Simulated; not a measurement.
# ScCoSn: from a guess to a relaxed structure, part 2 of 2

Aim: relax a trial structure of ScCoSn and see where it ends.

DFT PBE, scalar-relativistic, plane waves, PAW. The steps go on from the part before.

### 4 Coarse relaxation, continued

The end of the coarse run is made exact in the group found at a tolerance of 0.06 Å and reduced to its primitive cell.

File input.yaml:

```yaml
crystal:
  lattice:
    - [4.3928401499, 0.0, 0.0]
    - [-2.1964200749, 3.8043111645, 0.0]
    - [0.0, 0.0, 3.292193192]
  atoms:
    - { symbol: Sc, position: [0.3333333333, 0.6666666667, 0.5] }
    - { symbol: Co, position: [0.0, 0.0, 0.0], spin: 0.65 }
    - { symbol: Sn, position: [0.6666666667, 0.3333333333, 0.0] }
basis:
  ecutwfc: 420
kpoints:
  mp_grid: { grid: [6, 6, 6] }
hamiltonian:
  xc: pbe
scf:
  occupations: { method: gaussian, width: 0.1 }
  lower_state_search: "off"
output:
  forces: true
  stress: true
  eigenvalues: true
  populations: true
magnetization:
  spin_polarized: true
relax:
  adjacent_minimum: "off"
  f_tol: 0.04
  max_steps: 70
  cell: { stress_tol: 0.4 }
```

Command:

```sh
$ dft run input.yaml --threads 4 --pin off --max-ram 8192MiB --backend cpu --events-out ev --progress --plain --runs-dir out
```

The program printed (excerpt; [...] marks lines left out):

```text
Warning: RAYON_NUM_THREADS=4 ignored (pool sized by the plan → 4); use --threads N
[...]
Pseudopotentials: kind: paw
Pseudopotential: Sc, paw, valence charge 11, recommended cutoff 420 eV (normal), Sc.paw
Pseudopotential: Co, paw, valence charge 17, recommended cutoff 420 eV (normal), Co.paw
Pseudopotential: Sn, paw, valence charge 14, recommended cutoff 420 eV (normal), Sn.paw
Functional definition: PBE
[...]
Crystal: 3 atoms, lattice volume = 55.018 Å³
Basis set: ecut = 420 eV, 1121 PW (Γ), exchange–correlation on 60×60×48 points (8 copies of the dense FFT grid, shifted against one another)
Bands: 26, of which v1, the nominal top of the filled ones, is band 21 counted from 1 (20 counted from 0)
Symmetry: 12 space group operations
Space group: P-6m2 (ITA 187), of the structure as read, at distance tolerance 3.8e-5 Å
[...]
        0.000000       0.000000      -0.029047
  P = ⅓ Tr σ = -0.0245 GPa (-0.245 kbar)
--- Band table (eV; the first three rows and the last of 56) ---
[... band rows left out ...]
[...]
--- Relaxed structure (3 steps of the walk, 3 accepted, 1 SCFs on fresh bases) ---
  F+E_penalty+E_count = -13287.25581900 eV   max|allowed force component| = 4.009e-17 eV/Å   (the final SCF, on the basis selected at the relaxed cell)
  cell:  # Å, volume = 55.0349 Å³
    - [4.406200696897064, -2.8955440137586386e-11, 0.0]
    - [-2.2031003484234564, 3.8158817377000327, 0.0]
    - [0.0, 0.0, 3.273246977792451]
  atoms:
    - { symbol: Sc, position: [0.33333333333333337, 0.6666666666666666, 0.49999999999999994] }
    - { symbol: Co, position: [-5.45002043771655e-35, 5.906242079700915e-35, 0.0] }
    - { symbol: Sn, position: [0.6666666666666666, 0.3333333333333333, 0.0] }
--- Löwdin populations: 3 sites ---
  site symbol       q [e]    m [muB]
     0     Sc     10.4691    -0.1244
     1     Co     16.6766     0.8596
     2     Sn     14.5334     0.0421
  spilling = 0.007640 (of n_electrons = 42.000000)
```

It took 11 s on 4 threads of Arm Neoverse V2, shared host; peak memory 0.46 GiB.

The steps of the relaxation:

| step | E - E(step 1) (eV/cell) | largest force component (eV/Å) | pressure (GPa) | volume (Å³) |
| --- | --- | --- | --- | --- |
| 1 | 0.0000 | 0.0000 | 0.24 | 55.02 |
| 2 | -0.0009 | 0.0000 | 0.19 | 54.86 |
| 3 | -0.0012 | 0.0000 | -0.02 | 55.03 |
| 4 | -0.0013 | 0.0000 | -0.02 | 55.03 |

Step 1 is the start. Step 4 repeats the geometry before it on a plane-wave basis chosen anew for that cell, so its energy need not be comparable with the rows above.

|  | before | after | change |
| --- | --- | --- | --- |
| a (Å) | 4.393 | 4.406 | +0.3 % |
| b (Å) | 4.393 | 4.406 | +0.3 % |
| c (Å) | 3.292 | 3.273 | -0.6 % |
| volume (Å³/atom) | 18.34 | 18.34 | 0.0 % |
| shortest distance (Å) | 2.536 | 2.544 | +0.3 % |
| space group (0.01 Å) | P-6m2 | P-6m2 | same |

The run keeps the 12 symmetry operations of the start, so it could not have lowered the symmetry.

Per atom:

```csv
atom,moment in the atom's sphere (μB),Löwdin electrons
Sc1,-0.08,10.47
Co2,0.86,16.68
Sn3,0.01,14.53
```

The Löwdin counts miss 0.32 of the 42 electrons, which the atomic orbitals do not span, so they are no charges.

### 5 Full relaxation

The end of the coarse run is made exact in the group found at a tolerance of 0.06 Å and reduced to its primitive cell.

File input.yaml:

```yaml
crystal:
  lattice:
    - [4.4062006969, 0.0, 0.0]
    - [-2.2031003484, 3.8158817377, 0.0]
    - [0.0, 0.0, 3.2732469778]
  atoms:
    - { symbol: Sc, position: [0.3333333333, 0.6666666667, 0.5] }
    - { symbol: Co, position: [0.0, 0.0, 0.0], spin: 0.95 }
    - { symbol: Sn, position: [0.6666666667, 0.3333333333, 0.0] }
basis:
  ecutwfc: 420
kpoints:
  mp_grid: { grid: [12, 12, 14] }
hamiltonian:
  xc: pbe
scf:
  occupations: { method: gaussian, width: 0.1 }
output:
  forces: true
  stress: true
  eigenvalues: true
  populations: true
  write_density: true
  write_potential: true
  elf: true
  volumetric_format: npy
magnetization:
  spin_polarized: true
relax:
  adjacent_minimum: "off"
  f_tol: 0.01
  max_steps: 80
  cell: { stress_tol: 0.05 }
```

Command:

```sh
$ dft run input.yaml --threads 4 --pin off --max-ram 8192MiB --backend cpu --events-out ev --progress --plain --runs-dir out
```

The program printed (excerpt; [...] marks lines left out):

```text
Warning: RAYON_NUM_THREADS=4 ignored (pool sized by the plan → 4); use --threads N
[...]
[... 5 set-up lines as earlier in the session ...]
[...]
Crystal: 3 atoms, lattice volume = 55.035 Å³
Basis set: ecut = 420 eV, 1073 PW (Γ), exchange–correlation on 60×60×48 points (8 copies of the dense FFT grid, shifted against one another)
Bands: 26, of which v1, the nominal top of the filled ones, is band 21 counted from 1 (20 counted from 0)
[... 2 set-up lines as earlier in the session ...]
[...]
        0.000000       0.003681       0.000000
        0.000000       0.000000      -0.004670
  P = ⅓ Tr σ = 0.0009 GPa (0.009 kbar)
--- Band table (eV; the first three rows and the last of 304) ---
[... band rows left out ...]
[...]
--- Relaxed structure (3 steps of the walk, 3 accepted, 1 SCFs on fresh bases) ---
  F+E_penalty+E_count = -13287.24626382 eV   max|allowed force component| = 5.243e-17 eV/Å   (the final SCF, on the basis selected at the relaxed cell)
  cell:  # Å, volume = 54.8766 Å³
    - [4.406356983723074, -2.886841544704461e-11, 0.0]
    - [-2.2031784918365362, 3.816017086061591, 0.0]
    - [0.0, 0.0, 3.2636015304627914]
  atoms:
    - { symbol: Sc, position: [0.33333333333333326, 0.6666666666666665, 0.5] }
    - { symbol: Co, position: [2.1805343132896438e-35, 2.418422517061629e-35, 0.0] }
    - { symbol: Sn, position: [0.6666666666666666, 0.3333333333333333, 0.0] }
--- Löwdin populations: 3 sites ---
  site symbol       q [e]    m [muB]
     0     Sc     10.4713    -0.1372
     1     Co     16.6858     0.7234
     2     Sn     14.5239     0.0237
  spilling = 0.007596 (of n_electrons = 42.000000)
```

Wall time 66 s (4 threads of Arm Neoverse V2, shared host); peak memory 0.74 GiB.

Relaxation path:

| step | E - E(step 1) (eV/cell) | largest force component (eV/Å) | pressure (GPa) | volume (Å³) |
| --- | --- | --- | --- | --- |
| 1 | 0.0000 | 0.0000 | -0.21 | 55.03 |
| 2 | -0.0002 | 0.0000 | 0.21 | 54.73 |
| 3 | -0.0003 | 0.0000 | 0.00 | 54.88 |
| 4 | -0.0002 | 0.0000 | 0.00 | 54.88 |

Step 1 is the start. Step 4 repeats the geometry before it on a plane-wave basis chosen anew for that cell, so its energy need not be comparable with the rows above.

|  | before | after | change |
| --- | --- | --- | --- |
| a (Å) | 4.406 | 4.406 | 0.0 % |
| b (Å) | 4.406 | 4.406 | 0.0 % |
| c (Å) | 3.273 | 3.264 | -0.3 % |
| volume (Å³/atom) | 18.34 | 18.29 | -0.3 % |
| shortest distance (Å) | 2.544 | 2.544 | 0.0 % |
| space group (0.01 Å) | P-6m2 | P-6m2 | same |

The run keeps the 12 symmetry operations of the start, so it could not have lowered the symmetry.

Site by site:

```csv
atom,moment in the atom's sphere (μB),Löwdin electrons
Sc1,-0.08,10.47
Co2,0.72,16.69
Sn3,0.00,14.52
```

The Löwdin counts miss 0.32 of the 42 electrons, which the atomic orbitals do not span, so they are no charges.

Density in a lattice plane of the grid's cell (edges 4.41 and 4.41 Å, at 0.000 of the third edge), which holds Co and Sn.

Ten even steps from ' ' (0.10 e/Å³) to '@' (57.09 e/Å³):
```
**--..                                    ..--**
::                                        ..::::
                                                
                                                
                                                
                                                
                                                
                                                
                                                
                                                
                                  ....          
                              ....::..          
                            ..::::::..          
                            ..::::....          
                            ........            
                                                
                                                
::::::..                                        
****--..                                    ..--
@@##::                                      ::##
```
Columns run along the first of these edges and rows up along the second, over one cell in 24 and 20 even steps from the bottom left corner. Atoms in the plane (fractional): Co at (0.00, 0.00), Sn at (0.67, 0.33).

ELF in the same plane.

Values, 12 rows by 12 columns:
```
0.84 0.35 0.18 0.38 0.51 0.51 0.51 0.51 0.38 0.18 0.35 0.84
0.25 0.18 0.34 0.45 0.39 0.34 0.40 0.46 0.34 0.18 0.23 0.34
0.23 0.38 0.45 0.33 0.20 0.20 0.34 0.46 0.38 0.22 0.17 0.17
0.47 0.51 0.39 0.20 0.13 0.20 0.40 0.51 0.47 0.39 0.35 0.39
0.49 0.51 0.34 0.20 0.20 0.34 0.50 0.48 0.37 0.32 0.32 0.37
0.46 0.51 0.40 0.34 0.40 0.50 0.45 0.33 0.22 0.16 0.23 0.33
0.49 0.51 0.46 0.46 0.51 0.48 0.33 0.16 0.02 0.02 0.16 0.33
0.47 0.38 0.34 0.38 0.47 0.37 0.22 0.02 0.00 0.02 0.22 0.37
0.23 0.18 0.18 0.22 0.39 0.32 0.16 0.02 0.02 0.15 0.32 0.39
0.25 0.35 0.23 0.17 0.35 0.32 0.23 0.16 0.22 0.32 0.35 0.17
0.84 0.84 0.34 0.17 0.39 0.37 0.33 0.33 0.37 0.39 0.17 0.35
0.98 0.84 0.25 0.23 0.47 0.49 0.46 0.49 0.47 0.23 0.25 0.84
```
Columns run along the first of these edges and rows up along the second, over one cell in 12 and 12 even steps from the bottom left corner. Atoms in the plane (fractional): Co at (0.00, 0.00), Sn at (0.67, 0.33).

Both are smooth fields of the valence electrons: close to the nuclei they are not physical.

Spin density (up less down) in a lattice plane of the grid's cell (edges 4.41 and 4.41 Å, at 0.000 of the third edge), which holds Co and Sn.

Values in e/Å³, 12 rows by 12 columns:
```
 0.69  0.14  0.02  0.00  0.00  0.00  0.00  0.00  0.00  0.02  0.14  0.63
 0.08  0.02  0.00  0.00 -0.01 -0.01 -0.01  0.00  0.00  0.02  0.08  0.14
 0.01  0.00  0.00 -0.01 -0.01 -0.01 -0.01  0.00  0.00  0.01  0.02  0.02
 0.00  0.00 -0.01 -0.01 -0.01 -0.01 -0.01  0.00  0.00  0.00  0.00  0.00
 0.00  0.00 -0.01 -0.01 -0.01 -0.01  0.00  0.00  0.00  0.00  0.00  0.00
 0.00  0.00 -0.01 -0.01 -0.01  0.00  0.00  0.00  0.00  0.00  0.00  0.00
 0.00  0.00  0.00  0.00  0.00  0.00  0.00  0.00  0.00  0.00  0.00  0.00
 0.00  0.00  0.00  0.00  0.00  0.00  0.00  0.00  0.00  0.00  0.00  0.00
 0.01  0.02  0.02  0.01  0.00  0.00  0.00  0.00  0.00  0.00  0.00  0.00
 0.08  0.14  0.08  0.02  0.00  0.00  0.00  0.00  0.00  0.00  0.00  0.02
 0.69  0.63  0.14  0.02  0.00  0.00  0.00  0.00  0.00  0.00  0.02  0.14
 3.05  0.69  0.08  0.01  0.00  0.00  0.00  0.00  0.00  0.01  0.08  0.69
```
Columns run along the first of these edges and rows up along the second, over one cell in 12 and 12 even steps from the bottom left corner. Atoms in the plane (fractional): Co at (0.00, 0.00), Sn at (0.67, 0.33).

The highest ELF values outside the cores: 0.54 beside Sn, off the lines to its neighbours, 1.5 Å from Sn.

### 6 Results

The summary covers parts 1 to 2. Changes of volume or cell count from the first structure of part 1.

| quantity | value |
| --- | --- |
| symmetry at the end (tolerance 0.05 Å) | space group P-6m2 (No. 187) |
| conventional cell | a = 4.406 Å, b = 4.406 Å, c = 3.264 Å, α = 90.00°, β = 90.00°, γ = 120.00° |
| volume | 18.29 Å³/atom |
| energy over the elements, grey Sn | -0.36 eV/atom |
| gap on the mesh | none (metal) |
| total moment | 0.57 μB/cell |

In words: The symmetry goes from space group P3m1 (No. 156) to space group P-6m2 (No. 187), and the volume per atom shrinks by 7.2 % from the first guess. It lies below the elements, which doesn't yet make it stable: competing phases were not computed in this session. No finished test with a distortion of lower symmetry is shown, so the end may be a saddle point. Other magnetic orders were not searched.
